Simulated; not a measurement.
# CH₄BFO₂: a reaction over two bond lengths, part 2 of 2

Aim: map the energy of CH4BFO2 over two coordinates, and find its wells, ridges and stiffness.

RKS PBE-D4/def2-SVP. The steps go on from the part before.

## Step 5: The run at (1.638 Å, 1.253 Å)

The input, input.yaml:

```yaml
crystal:
  periodic: [false, false, false]
  atoms:
    - { symbol: B, position_ang: [-0.87413, 0.676874, -0.661529] }
    - { symbol: O, position_ang: [-0.124, -0.392814, -0.12946] }
    - { symbol: C, position_ang: [0.978613, -0.382445, 0.773418] }
    - { symbol: O, position_ang: [-1.818649, 0.18936, -1.484378] }
    - { symbol: H, position_ang: [-1.301147, -0.901287, -1.148686] }
    - { symbol: F, position_ang: [-0.597711, 1.937698, -0.327136] }
    - { symbol: H, position_ang: [0.705594, -0.975086, 1.67077] }
    - { symbol: H, position_ang: [1.173487, 0.675683, 1.043436] }
    - { symbol: H, position_ang: [1.857841, -0.827881, 0.263565] }
basis:
  gaussian: { orbitals: def2-SVP }
hamiltonian:
  xc: pbe
  dispersion: d4
output:
  forces: true
relax:
  f_tol: 0.02
  max_steps: 50
  escape_saddle: false
  constraints: [{ distance: [1, 4] }, { distance: [3, 4] }]
scf:
  lower_state_search: "off"
```

Launch:

```bash
$ dft run input.yaml --threads 1 --pin off --max-ram 2560MiB --backend cpu --events-out ev --progress --plain --runs-dir out
```

The log of the run:

```text
Warning: RAYON_NUM_THREADS=1 ignored (pool sized by the plan → 1); use --threads N
The last accepted step is kept in <dir> (removed where the run ends without a failure and the disk answers)
Engine: dft, x86_64-unknown-linux-gnu
Functional definition: PBE
  parameter kappa = 0.804
  parameter beta = 0.06672455060314922
  exchange = pbe_x(kappa = kappa, mu = beta*pi^2/3)
  correlation = pbe_c(beta = beta)
these checks for a lower state are left out or cut short: stability, starts, cluster_reference, orbital_swaps, neighbouring_geometries, increment
978 factors; their error is unknown
mean field evaluation 1: about -8567.8642 eV, gradient 6.7e1 eV
mean field evaluation 2: about -8547.8210 eV, gradient 1.2e2 eV
mean field evaluation 4: about -8576.2217 eV, gradient 7.6e0 eV
mean field evaluation 8: about -8576.3269 eV, gradient 3.0e-1 eV
mean field evaluation 16: about -8576.2899 eV, gradient 7.3e-5 eV
mean field -8576.28993043 eV, -315.1728417252 hartree, gradient 5.4e-6 eV, S^2 0.000000; 0 other end points of the search recorded, 0 dependent functions left out
the calculation of the forces begins
reference -8576.28996164 eV, -315.1728428720 hartree; 20, 20 occupied and 70, 70 virtual orbitals, 978 factors
relax step   1: F+E_penalty+E_count = -8576.42181309 eV  Δ(F+E_penalty+E_count) = +0.000e0 eV  max|allowed force component| = 6.338e-1 eV/Å  Δτ_max = 0.0000 Å  (16 SCF iters, accepted)
  distance O 1 - H 4 held at 1.637999 Å   reaction = -4.6802e-1 eV/Å
  distance O 3 - H 4 held at 1.253000 Å   reaction = +3.9264e0 eV/Å
these checks for a lower state are left out or cut short: stability, starts, cluster_reference, orbital_swaps, neighbouring_geometries, increment
978 factors; their error is unknown
mean field -8576.31775463 eV, -315.1738642457 hartree, gradient 1.5e-6 eV, S^2 0.000000; 0 other end points of the search recorded, 0 dependent functions left out
the calculation of the forces begins
reference -8576.31778574 eV, -315.1738653889 hartree; 20, 20 occupied and 70, 70 virtual orbitals, 978 factors
relax step   2: F+E_penalty+E_count = -8576.44975633 eV  Δ(F+E_penalty+E_count) = -2.794e-2 eV  max|allowed force component| = 3.967e-1 eV/Å  Δτ_max = 0.0234 Å  (20 SCF iters, accepted)
  distance O 1 - H 4 held at 1.637999 Å   reaction = -7.4050e-1 eV/Å
  distance O 3 - H 4 held at 1.253000 Å   reaction = +3.9783e0 eV/Å
these checks for a lower state are left out or cut short: stability, starts, cluster_reference, orbital_swaps, neighbouring_geometries, increment
978 factors; their error is unknown
mean field evaluation 32: about -8576.3258 eV, gradient 1.1e-6 eV
mean field -8576.32578615 eV, -315.1741593986 hartree, gradient 1.1e-6 eV, S^2 0.000000; 0 other end points of the search recorded, 0 dependent functions left out
the calculation of the forces begins
reference -8576.32581715 eV, -315.1741605379 hartree; 20, 20 occupied and 70, 70 virtual orbitals, 978 factors
relax step   3: F+E_penalty+E_count = -8576.45814194 eV  Δ(F+E_penalty+E_count) = -8.386e-3 eV  max|allowed force component| = 7.973e-2 eV/Å  Δτ_max = 0.0239 Å  (20 SCF iters, accepted)
  distance O 1 - H 4 held at 1.637999 Å   reaction = -8.7859e-1 eV/Å
  distance O 3 - H 4 held at 1.253000 Å   reaction = +4.0456e0 eV/Å
these checks for a lower state are left out or cut short: stability, starts, cluster_reference, orbital_swaps, neighbouring_geometries, increment
978 factors; their error is unknown
mean field -8576.32668322 eV, -315.1741923653 hartree, gradient 1.5e-6 eV, S^2 0.000000; 0 other end points of the search recorded, 0 dependent functions left out
the calculation of the forces begins
reference -8576.32671421 eV, -315.1741935041 hartree; 20, 20 occupied and 70, 70 virtual orbitals, 978 factors
relax step   4: F+E_penalty+E_count = -8576.45913129 eV  Δ(F+E_penalty+E_count) = -9.893e-4 eV  max|allowed force component| = 4.849e-2 eV/Å  Δτ_max = 0.0161 Å  (21 SCF iters, accepted)
  distance O 1 - H 4 held at 1.637999 Å   reaction = -9.0285e-1 eV/Å
  distance O 3 - H 4 held at 1.253000 Å   reaction = +4.0681e0 eV/Å
these checks for a lower state are left out or cut short: stability, starts, cluster_reference, orbital_swaps, neighbouring_geometries, increment
978 factors; their error is unknown
mean field -8576.32678026 eV, -315.1741959316 hartree, gradient 2.4e-6 eV, S^2 0.000000; 0 other end points of the search recorded, 0 dependent functions left out
the calculation of the forces begins
reference -8576.32681127 eV, -315.1741970711 hartree; 20, 20 occupied and 70, 70 virtual orbitals, 978 factors
relax step   5: F+E_penalty+E_count = -8576.45923167 eV  Δ(F+E_penalty+E_count) = -1.004e-4 eV  max|allowed force component| = 7.765e-3 eV/Å  Δτ_max = 0.0041 Å  (14 SCF iters, accepted)
  distance O 1 - H 4 held at 1.637999 Å   reaction = -9.2245e-1 eV/Å
  distance O 3 - H 4 held at 1.253000 Å   reaction = +4.0677e0 eV/Å
Total energy: -8576.45926268 eV, -315.1790645705 hartree
Atom 0 at    -0.851993     0.649872    -0.645289 Å, force     0.002159    -0.001643     0.002120 eV/Å
Atom 1 at    -0.138084    -0.443641    -0.149165 Å, force     0.675537     0.256406     0.578681 eV/Å
Atom 2 at     0.957654    -0.369491     0.756820 Å, force    -0.002754    -0.007765    -0.002656 eV/Å
Atom 3 at    -1.819825     0.215455    -1.481479 Å, force     1.580330    -3.613436     0.994816 eV/Å
Atom 4 at    -1.332237    -0.897213    -1.174500 Å, force    -2.253167     3.358562    -1.572179 eV/Å
Atom 5 at    -0.569839     1.910137    -0.304334 Å, force    -0.000176     0.003071     0.000087 eV/Å
Atom 6 at     0.724380    -0.945838     1.675984 Å, force     0.001802     0.002429    -0.002524 eV/Å
Atom 7 at     1.165227     0.684319     1.035035 Å, force    -0.001184     0.000621    -0.001313 eV/Å
Atom 8 at     1.864615    -0.803497     0.286927 Å, force    -0.002547     0.001754     0.002967 eV/Å
Dipole moment:     0.436380    -0.334982     0.330330 e Å
Checks for a lower state left out: stability, starts, cluster_reference, orbital_swaps, neighbouring_geometries, increment
```

Wall time 5 s (1 thread of Intel Xeon 6975P-C (Granite Rapids), shared host); peak memory 0.16 GiB.

Relaxation path:

```tsv
step	energy from step 1 (eV)	largest force component (eV/Å)
1	0.0000	0.6338
2	-0.0279	0.3967
3	-0.0363	0.0797
4	-0.0373	0.0485
5	-0.0374	0.0078
```

Distances of close pairs at the start and the end, largest changes first:

```tsv
bond	before (Å)	after (Å)	change (Å)
B1–O2	1.411	1.397	-0.014
B1–O4	1.344	1.351	+0.007
B1–F6	1.333	1.336	+0.002
O2–C3	1.425	1.424	-0.001
C3–H8	1.109	1.110	+0.000
C3–H7	1.110	1.110	+0.000
C3–H9	1.110	1.110	+0.000
O4–H5	1.253	1.253	+0.000
```

That is −21 kcal/mol from the zero.

## Step 6: All points together

169 points were computed. Energies in kcal/mol, from a guessed transition structure relaxed with its forming and breaking bonds held:

```tsv
distance O4–H5 (bond that breaks) (Å) ↓, distance O2–H5 (bond that forms) (Å) →	0.873	0.940	1.033	1.138	1.253	1.375	1.504	1.638	1.777	1.920	2.067	2.218	2.373
2.373	0	−7	−7	1	13	26	39	49	57	63	67	70	71
2.218	0	−7	−7	0	12	24	35	45	52	57	60	63	64
2.067	2	−6	−7	0	10	21	31	39	46	49	52	54	55
1.920	3	−5	−6	−1	8	17	26	33	37	40	43	44	45
1.777	6	−3	−6	−2	5	13	19	25	28	30	31	32	33
1.638	10	0	−4	−3	2	7	11	15	16	17	18	18	19
1.504	16	5	−2	−4	−2	1	2	3	3	3	3	3	3
1.375	26	12	1	−4	−6	−7	−8	−9	−10	−11	−12	−13	−13
1.253	39	22	7	−3	−9	−14	−18	−21	−24	−26	−27	−28	−28
1.138	59	37	16	1	−11	−19	−26	−31	−35	−38	−40	−41	−42
1.033	86	57	30	8	−8	−20	−29	−36	−41	−45	−48	−50	−51
0.940	119	84	50	23	2	−13	−25	−34	−40	−45	−49	−51	−52
0.873	153	113	73	41	17	−1	−15	−25	−32	−38	−42	−44	−45
```

The dipole moment (D) at each point:

```tsv
distance O4–H5 (bond that breaks) (Å) ↓, distance O2–H5 (bond that forms) (Å) →	0.873	0.940	1.033	1.138	1.253	1.375	1.504	1.638	1.777	1.920	2.067	2.218	2.373
2.373	6.05	6.06	6.04	6.03	6.01	5.92	5.68	5.29	4.87	4.38	4.00	3.67	3.39
2.218	5.79	5.79	5.80	5.80	5.77	5.65	5.39	5.01	4.61	4.13	3.77	3.47	3.21
2.067	5.45	5.49	5.51	5.55	5.51	5.36	5.08	4.73	4.27	3.88	3.56	3.28	3.05
1.920	5.07	5.14	5.21	5.26	5.23	5.06	4.77	4.43	4.01	3.65	3.35	3.10	2.91
1.777	4.63	4.79	4.90	4.98	4.93	4.74	4.46	4.12	3.74	3.42	3.16	2.95	2.79
1.638	4.15	4.42	4.63	4.69	4.61	4.42	4.16	3.82	3.48	3.20	2.99	2.83	2.69
1.504	3.68	4.12	4.33	4.40	4.32	4.25	3.88	3.54	3.25	3.02	2.85	2.72	2.61
1.375	3.23	3.88	4.10	4.12	4.04	3.91	3.58	3.29	3.05	2.87	2.73	2.62	2.53
1.253	3.26	3.70	3.87	3.90	3.82	3.59	3.32	3.08	2.89	2.73	2.62	2.52	2.44
1.138	3.26	3.56	3.72	3.76	3.56	3.33	3.11	2.91	2.75	2.62	2.52	2.44	2.35
1.033	3.34	3.60	3.56	3.45	3.29	3.11	2.94	2.78	2.65	2.54	2.44	2.36	2.27
0.940	3.24	3.28	3.27	3.20	3.08	2.96	2.81	2.69	2.57	2.47	2.38	2.29	2.19
0.873	3.00	3.05	3.07	3.03	2.95	2.85	2.74	2.63	2.53	2.43	2.33	2.24	2.13
```

Energy (kcal/mol) at eleven even steps along the easiest path on the interpolated surface, from (0.940 Å, 2.373 Å): −8, −8, −7, −5, −4, −9, −28, −40, −47, −51, −52.

## Step 7: Results

The summary covers parts 1 to 2.

| quantity | value |
| --- | --- |
| lowest point | (2.373 Å, 0.940 Å), −52 kcal/mol |
| highest computed point | (0.873 Å, 0.873 Å), 204 kcal/mol above the lowest |
| dipole moment (D) | 2.13 at (2.373 Å, 0.873 Å) to 6.06 at (0.940 Å, 2.373 Å); 2.19 at the lowest point |
| time for the whole task | 21 min on 1 thread, shared host |

What this shows: The lowest computed point is at (2.373 Å, 0.940 Å), −52 kcal/mol from a guessed transition structure relaxed with its forming and breaking bonds held. It lies at the edge of the scanned range, so the true minimum may lie outside. The highest computed point, (0.873 Å, 0.873 Å), lies 204 kcal/mol above the lowest. Two valleys reach the map's edge, at (0.940 Å, 2.373 Å) and at (2.373 Å, 0.940 Å). On the interpolated surface the pass between them lies about 4.5 kcal/mol above the first of these points and 49 kcal/mol above the second. The reference is spin-restricted, so regions with a bond pulled apart lie too high.
